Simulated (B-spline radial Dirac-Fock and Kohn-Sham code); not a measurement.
# Inner shells of Np⁵⁺

What does theory give for neptunium as Np⁵⁺? The session works out its X-ray form factor and Compton profile and the binding energy of each subshell.

The numbers are computed with B-spline radial Dirac-Fock and Kohn-Sham code (version 2): a free atom or ion on a radial basis; each step names its model.

## (1) The atom as given

Neptunium as Np⁵⁺ in the configuration 1s2 2s2 2p6 3s2 3p6 3d10 4s2 4p6 4d10 4f14 5s2 5p6 5d10 6s2 6p6 7s2 (not the ground configuration).

```yaml
nuclear_charge: 93
electrons: 88
mass_number: 237
nuclear_rms_radius: 5.7436 fm
```

Outer shells as boxes (Hund's rule, for the drawing alone; heavy ions are jj-coupled, and the calculation averages over the configuration):

```
[Rn] core
7s [↑↓]
```

## (2) Form factor and Compton profile

Model: Dirac-Fock average of configuration, finite nucleus; form factor of the spherical density, Waller-Hartree incoherent function, impulse-approximation Compton profiles.

Recorded inputs:

```ini
task = scatter
Z = 93
charge = 5
configuration = 1s2 2s2 2p6 3s2 3p6 3d10 4s2 4p6 4d10 4f14 5s2 5p6 5d10 6s2 6p6 7s2
mass_number = 237
rms_radius = 5.7436  # fm
s = [0.0, 0.05, 0.1, 0.15, 0.2, 0.25, 0.3, 0.35, 0.4, 0.45, 0.5, 0.6, 0.7, 0.8, 0.9, 1.0, 1.1, 1.2, 1.4, 1.6, 1.8, 2.0, 2.5, 3.0, 3.5, 4.0, 5.0, 6.0]  # 1/A
pz = [0, 0.1, 0.14, 0.18, 0.25, 0.34, 0.46, 0.62, 0.84, 1.1, 1.5, 2.1, 2.8, 3.8, 5.2, 7.0, 9.5, 13.0, 18.0, 24.0, 32.0]  # a.u.
photon_energy = [2000, 8047.8, 17479.3, 20000, 30000, 200000, 500000, 1000000]  # eV
```

Main fields of the result record, rounded:

```text
status: converged
form_factor [e]: [88.0, 87.016, 84.359, 80.707, 76.706, 72.742, 68.959, 65.394, 62.058, 58.955, 56.081, 50.942, 46.463, 42.515, 39.028, 35.953, 33.23, 30.795, 26.593, 23.104, 20.26, 18.029, 14.518, 12.451, 10.682, 9.0197, 6.5168, 5.2147]
incoherent: [6.8094e-11, 1.1222, 3.7134, 6.5918, 9.3434, 11.975, 14.504, 16.935, 19.244, 21.385, 23.353, 26.946, 30.33, 33.528, 36.497, 39.229, 41.712, 43.938, 47.726, 50.938, 53.833, 56.507, 62.388, 67.058, 70.527, 73.11, 76.778, 79.329]
compton_total [1/a.u.]: [10.396, 10.296, 10.203, 10.085, 9.8296, 9.4471, 8.9225, 8.3123, 7.6581, 6.9494, 5.8909, 4.892, 4.1128, 3.103, 2.3363, 1.8065, 1.1995, 0.70433, 0.38709, 0.21246, 0.1084]
shells: ["1s1/2", "2s1/2", "2p1/2", "2p3/2", "3s1/2", "3p1/2", "3p3/2", "3d3/2", "3d5/2", "4s1/2", "4p1/2", "4p3/2", "4d3/2", "4d5/2", "4f5/2", "4f7/2", "5s1/2", "5p1/2", "5p3/2", "5d3/2", "5d5/2", "6s1/2", "6p1/2", "6p3/2", "7s1/2"]
occupation: [2.0, 2.0, 2.0, 4.0, 2.0, 2.0, 4.0, 4.0, 6.0, 2.0, 2.0, 4.0, 4.0, 6.0, 6.0, 8.0, 2.0, 2.0, 4.0, 4.0, 6.0, 2.0, 2.0, 4.0, 2.0]
mean_momentum [a.u.]: [113.66, 40.376, 52.338, 41.854, 19.983, 23.766, 20.623, 24.788, 23.842, 10.69, 12.045, 10.745, 12.088, 11.698, 12.787, 12.598, 5.3832, 5.7955, 5.2107, 5.3296, 5.1594, 2.5844, 2.6668, 2.3814, 1.3071]
r2 [bohr^2]: 54.906
r_inverse [1/bohr]: 799.35
r1 [bohr]: 45.838
coherent [b]: [4654.0, 2599.5, 1268.2, 1082.8, 639.99, 30.67, 5.7111, 1.512]
incoherent_cross_section [b]: [2.7486, 12.567, 21.87, 23.536, 28.338, 32.613, 24.667, 18.348]
```

The scattering functions against s = sin θ / λ:

| s (1/Å) | f (e) | f / N | S(s) |
| --- | --- | --- | --- |
| 0 | 88.00 | 1.000 | 0 |
| 0.100 | 84.36 | 0.959 | 3.713 |
| 0.200 | 76.71 | 0.872 | 9.343 |
| 0.300 | 68.96 | 0.784 | 14.50 |
| 0.400 | 62.06 | 0.705 | 19.24 |
| 0.500 | 56.08 | 0.637 | 23.35 |
| 0.700 | 46.46 | 0.528 | 30.33 |
| 0.900 | 39.03 | 0.444 | 36.50 |
| 1.10 | 33.23 | 0.378 | 41.71 |
| 1.40 | 26.59 | 0.302 | 47.73 |
| 1.80 | 20.26 | 0.230 | 53.83 |
| 2.50 | 14.52 | 0.165 | 62.39 |
| 3.50 | 10.68 | 0.121 | 70.53 |
| 5.00 | 6.517 | 0.074 | 76.78 |

## (3) Hole states by ΔSCF

Model: Dirac-Fock average of configuration, Delta-SCF, finite nucleus, first-order Breit with its frequency dependence, self-energy and vacuum polarisation.

Settings, as recorded:

```ini
task = binding
```

Main fields of the result record, rounded:

```text
status: converged
shells: ["K", "L1", "L2", "L3", "M1", "M2", "M3", "M4", "M5", "N1", "N2", "N3", "N4", "N5", "N6", "N7", "O1", "O2", "O3", "O4", "O5", "P1", "P2", "P3", "Q1"]
total_energy_parts [Ha]: [-28841.2368, 43.7439899, -4.60788111, -1.05969212, 35.5193719, -8.52178439]
koopmans [eV]: [119616.0, 22686.5, 21859.8, 17816.7, 5892.51, 5517.24, 4573.53, 3983.65, 3794.8, 1615.84, 1444.95, 1194.3, 921.574, 875.308, 515.759, 503.749, 435.074, 365.07, 304.435, 197.228, 187.79, 125.223, 99.5592, 85.912, 46.7141]
dirac_coulomb [eV]: [119513.0, 22626.4, 21793.7, 17756.9, 5859.83, 5482.92, 4542.66, 3949.02, 3761.3, 1602.06, 1430.98, 1182.09, 909.053, 863.302, 502.901, 491.165, 430.479, 360.646, 300.676, 193.895, 184.634, 124.216, 98.5926, 85.1732, 46.5828]
gaunt [eV]: [-551.897, -67.3377, -113.564, -71.5722, -13.2613, -22.4484, -13.6291, -9.93325, -6.92786, -2.96603, -5.18259, -2.78855, -1.54116, -0.82448, 0.191886, 0.515476, -0.583801, -1.04965, -0.478333, -0.120271, 0.0165095, -0.111017, -0.202454, -0.0809433, -0.0263792]
retardation [eV]: [40.522, 6.30723, 11.2118, 11.3074, 1.31094, 2.20003, 2.21506, 1.05999, 1.01784, 0.312239, 0.525735, 0.499297, 0.157552, 0.150091, -0.083517, -0.0827834, 0.0579261, 0.101383, 0.098595, 0.00901332, 0.00926248, 0.0100487, 0.0183085, 0.0189432, 0.0022138]
breit_frequency [eV]: [12.9162, -1.06678, -0.440192, 5.83408, -0.288956, -0.472936, 1.24076, -0.099957, 0.0332093, -0.0891091, -0.152602, 0.316606, -0.0422981, -0.00653684, -0.0316848, -0.0257626, -0.0273516, -0.0432403, 0.0713184, -0.0130845, -0.00545414, -0.00740331, -0.0106463, 0.0154429, -0.00253548]
self_energy [eV]: [-356.567, -58.6447, -5.37276, -5.34638, -13.7541, -1.58017, -1.38563, 0.919854, 0.440563, -3.63762, -0.31524, -0.269321, 0.308598, 0.192155, 0.277824, 0.232397, -0.874632, -0.020781, -0.0124901, 0.110841, 0.0852867, -0.194609, 0.0122401, 0.013803, -0.0500954]
vacuum_polarisation [eV]: [90.5007, 14.3704, 1.73503, -0.435974, 3.35993, 0.442387, -0.141383, -0.159022, -0.14861, 0.897423, 0.104485, -0.0546337, -0.0561779, -0.0533174, -0.0443818, -0.0434405, 0.218691, 0.0150536, -0.0232549, -0.0208755, -0.0199309, 0.0492342, -0.000296345, -0.00892076, 0.0128964]
binding [eV]: [118749.0, 22520.0, 21687.2, 17696.7, 5837.2, 5461.06, 4530.96, 3940.81, 3755.72, 1596.57, 1425.96, 1179.79, 907.879, 862.76, 503.211, 491.761, 429.27, 359.648, 300.332, 193.861, 184.72, 123.963, 98.4097, 85.1315, 46.5189]
mean_radius [bohr]: [0.0134399, 0.0555941, 0.045009, 0.0553363, 0.144675, 0.135967, 0.154456, 0.133318, 0.13877, 0.314183, 0.312552, 0.347835, 0.344419, 0.355118, 0.343965, 0.349225, 0.654169, 0.679191, 0.751558, 0.832197, 0.857242, 1.36047, 1.47137, 1.63229, 2.74743]
```

total_energy_parts: Dirac-Coulomb, Gaunt, retardation, frequency dependence, self-energy, vacuum polarisation. 

The binding energies by parts, in eV; the parts add up.

| level | -ε | relaxation | Breit | QED | binding |
| --- | --- | --- | --- | --- | --- |
| K (1s) | 119616.1 | -102.74 | -498.46 | -266.07 | 118748.9 |
| L1 (2s) | 22686.5 | -60.17 | -62.10 | -44.27 | 22520.0 |
| L2 (2p1/2) | 21859.8 | -66.13 | -102.79 | -3.64 | 21687.2 |
| L3 (2p3/2) | 17816.7 | -59.80 | -54.43 | -5.78 | 17696.7 |
| M1 (3s) | 5892.5 | -32.68 | -12.24 | -10.39 | 5837.2 |
| M2 (3p1/2) | 5517.2 | -34.32 | -20.72 | -1.14 | 5461.1 |
| M3 (3p3/2) | 4573.5 | -30.87 | -10.17 | -1.53 | 4531.0 |
| M4 (3d3/2) | 3983.7 | -34.63 | -8.97 | 0.76 | 3940.8 |
| M5 (3d5/2) | 3794.8 | -33.50 | -5.88 | 0.29 | 3755.7 |
| N1 (4s) | 1615.8 | -13.79 | -2.74 | -2.74 | 1596.6 |
| N2 (4p1/2) | 1445.0 | -13.97 | -4.81 | -0.21 | 1426.0 |
| N3 (4p3/2) | 1194.3 | -12.21 | -1.97 | -0.32 | 1179.8 |
| N4 (4d3/2) | 921.6 | -12.52 | -1.43 | 0.25 | 907.9 |
| N5 (4d5/2) | 875.3 | -12.01 | -0.68 | 0.14 | 862.8 |
| N6 (4f5/2) | 515.8 | -12.86 | 0.08 | 0.23 | 503.2 |
| N7 (4f7/2) | 503.7 | -12.58 | 0.41 | 0.19 | 491.8 |
| O1 (5s) | 435.1 | -4.59 | -0.55 | -0.66 | 429.3 |
| O2 (5p1/2) | 365.1 | -4.42 | -0.99 | -0.01 | 359.6 |
| O3 (5p3/2) | 304.4 | -3.76 | -0.31 | -0.04 | 300.3 |
| O4 (5d3/2) | 197.2 | -3.33 | -0.12 | 0.09 | 193.9 |
| O5 (5d5/2) | 187.8 | -3.16 | 0.02 | 0.07 | 184.7 |
| P1 (6s) | 125.2 | -1.01 | -0.11 | -0.15 | 124.0 |
| P2 (6p1/2) | 99.56 | -0.97 | -0.19 | 0.01 | 98.41 |
| P3 (6p3/2) | 85.91 | -0.74 | -0.05 | 0.00 | 85.13 |
| Q1 (7s) | 46.71 | -0.13 | -0.03 | -0.04 | 46.52 |

X-ray lines as differences of these levels:

| line | energy (eV) |
| --- | --- |
| Kβ2' (K-N3) | 117569.1 |
| Kβ2'' (K-N2) | 117322.9 |
| Kβ1 (K-M3) | 114217.9 |
| Kβ3 (K-M2) | 113287.8 |
| Kα1 (K-L3) | 101052.2 |
| Kα2 (K-L2) | 97061.6 |
| Lγ4 (L1-O3) | 22219.7 |
| Lγ6 (L2-O4) | 21493.4 |
| Lγ3 (L1-N3) | 21340.2 |
| Lγ2 (L1-N2) | 21094.0 |
| Lγ1 (L2-N4) | 20779.4 |
| Lγ5 (L2-N1) | 20090.7 |
| Lβ3 (L1-M3) | 17989.0 |
| Lβ1 (L2-M4) | 17746.4 |

## (4) Outcome

```
                        quantity         value
rms radius of the electron cloud    0.790 bohr
           form factor halves at      0.76 1/Å
         Compton profile at zero  10.40 1/a.u.
    deepest level listed, K (1s)   118748.9 eV
            least bound, Q1 (7s)      46.52 eV
                             Kα1   101052.2 eV
```

f falls from 88 to half of that at s = 0.76 1/Å. Incoherent scattering outweighs coherent from 200 keV on, among the energies asked. For K (1s), relaxation takes off 103 eV, Breit terms shift it by -498.46 and QED by -266.07 eV. The Hartree-Fock and Dirac-Fock values hold no electron correlation.
